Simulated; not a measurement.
A first try at a rigid scan of one bond length of CH4Br2Si, SMILES BrC[SiH2]Br, using the program's Python interface.

`scan.py`:
```python
"""Potential curve of CH4Br2Si along one bond."""

from dataclasses import dataclass
import logging
import sys

import dft as az
from ase import Atoms
import numpy as np

logging.basicConfig(stream=sys.stdout, format="%(name)s: %(message)s")
logger = logging.getLogger("run")
logger.setLevel(logging.INFO)


@dataclass(frozen=True)
class Options:
    basis_set: str = "def2-SVP"
    xc: str = "pbe"


settings = Options()

atoms = Atoms(["Br", "C", "Si", "Br", "H", "H", "H", "H"], positions=[
    [-0.3895, 2.2129, 0.8061],
    [-0.8271, 0.4337, 0.2083],
    [0.6992, -0.4364, -0.2203],
    [0.3117, -2.4897, -0.8682],
    [-1.367, -0.0376, 1.0158],
    [-1.4991, 0.552, -0.6459],
    [1.6645, -0.5391, 0.9718],
    [1.4994, 0.2472, -1.3234],
])
system = az.Crystal.molecule_from_ase(atoms)

symbols = [site.symbol for site in system.cartesian_sites]
start = np.array([site.position_ang for site in system.cartesian_sites])
axis = (start[5] - start[1]) / np.linalg.norm(start[5] - start[1])
moving = [5]
lengths, energies = [0.962, 1.006, 1.05, 1.093, 1.137, 1.181, 1.224, 1.29], []
for length in lengths:
    xyz = start.copy()
    xyz[moving] += (length - np.linalg.norm(start[5] - start[1])) * axis
    point = az.Crystal.molecule()
    for symbol, place in zip(symbols, xyz):
        point = point.atom(symbol, place.tolist())
    base = (
        point.calculation()
        .basis(gaussian=settings.basis_set)
        .functional(settings.xc)
    )
    r = base.run(threads=1).report
    energies.append(r["free_energy"])
    logger.info(f"r = {length:6.3f} A  E = {energies[-1]:.5f} eV  <S^2> = {abs(r['mean_field']['state']['spin_squared']):.3f}")

# quartic fit about the minimum
fit = np.polynomial.Polynomial.fit(lengths, np.array(energies) - min(energies), 4).convert()
roots = [r.real for r in fit.deriv().roots() if abs(r.imag) < 1e-9 and fit.deriv(2)(r.real) > 0]
r_e = min(roots, key=lambda r: abs(r - lengths[int(np.argmin(energies))]))
logger.info(f"minimum of the fit at {r_e:.4f} A, force constant {fit.deriv(2)(r_e):.2f} eV/A^2")
```

Output of `python scan.py`:
```text
Traceback (most recent call last):
  File "scan.py", line 53, in <module>
    energies.append(r["free_energy"])
                    ~^^^^^^^^^^^^^^^
KeyError: 'free_energy'
```

What is wrong, and how is it mended?

The fault: the report has no such key (the free energy stands under free_energy_ev). The correction:

```diff
--- before
+++ after
@@ -52,3 +52,3 @@
     r = base.run(threads=1).report
-    energies.append(r["free_energy"])
+    energies.append(r["free_energy_ev"])
     logger.info(f"r = {length:6.3f} A  E = {energies[-1]:.5f} eV  <S^2> = {abs(r['mean_field']['state']['spin_squared']):.3f}")
```

After the fix:

```console
$ python scan.py
run: r =  0.962 A  E = -149026.17749 eV  <S^2> = 0.000
run: r =  1.006 A  E = -149026.43071 eV  <S^2> = 0.000
run: r =  1.050 A  E = -149026.57341 eV  <S^2> = 0.000
run: r =  1.093 A  E = -149026.62921 eV  <S^2> = 0.000
run: r =  1.137 A  E = -149026.61963 eV  <S^2> = 0.000
run: r =  1.181 A  E = -149026.55795 eV  <S^2> = 0.000
run: r =  1.224 A  E = -149026.45917 eV  <S^2> = 0.000
run: r =  1.290 A  E = -149026.25422 eV  <S^2> = 0.000
run: minimum of the fit at 1.1073 A, force constant 32.03 eV/A^2
```

Reading the output:
- Total energies depend on the basis set; only differences at equal settings carry meaning.
- The rest of the molecule is held rigid at a force-field or estimated start geometry, and the basis set is modest; single-reference methods fail as a bond breaks.
- The orbitals are restricted, so S² is zero by construction.
- It ran for 22 s on 1 thread of Arm Neoverse V2, on a shared host, peak memory 0.23 GiB.

(Lines on the test bed's own set-up are left out of the output.)
